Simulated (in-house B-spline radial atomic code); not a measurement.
**Og⁶⁺: ionisation energy by several methods**

The task here is to estimate one member of a computed series from the others.

The numbers are computed with in-house B-spline radial atomic code version 1 (non-relativistic, several functionals, spin-polarised; spherical all-electron atom at the radial basis limit), except any that are marked as measured or tabulated.

## What is computed

```
element       : oganesson (Z = 118)
charge        : +6
electrons     : 112
configuration : [Rn] 5f14 6d10 7s2
nucleus       : point
```

The outer shells:

[Rn] 5f14 6d10 7s2
```
[Rn] core
5f [↑↓][↑↓][↑↓][↑↓][↑↓][↑↓][↑↓]
6d [↑↓][↑↓][↑↓][↑↓][↑↓]
7s [↑↓]
```

Where spins are not typed, each open shell is filled with up spins first.

The configuration is taken from the isoelectronic series, and need not be the lowest at this charge.

The first run:

Input settings:

```ini
Z = 118
electrons = 112.0
configuration = [Rn] 5f14 6d10 7s2
hamiltonian = nr
method = m06l
spin_polarised = True
```

Steps of the session up to this table: M06-L, a meta-GGA; Hartree-Fock; BHandHLYP, a global hybrid; LC-ωPBE, a range-separated hybrid; OLYP, a GGA; PBE0, a global hybrid.

One of the session's tables, all rows but one given; the rest of the session is left out.

```
      method  ΔSCF (eV)
        OLYP     73.398
       M06-L     72.543
   BHandHLYP          ?
        PBE0     73.201
     LC-ωPBE     73.036
Hartree-Fock     70.926
```

**Question.** Estimate the row for BHandHLYP.

The run gave: ΔSCF (eV): 72.990. In the column «ΔSCF (eV)» it lies between M06-L (72.543) and LC-ωPBE (73.036).

Limits of these values: Relativistic terms that a run leaves out are large in so heavy an atom.

Timing: 6 timed runs behind this needed 0.58 to 8.2 s of wall time each (median 1.2 s), on one thread (processor not recorded).
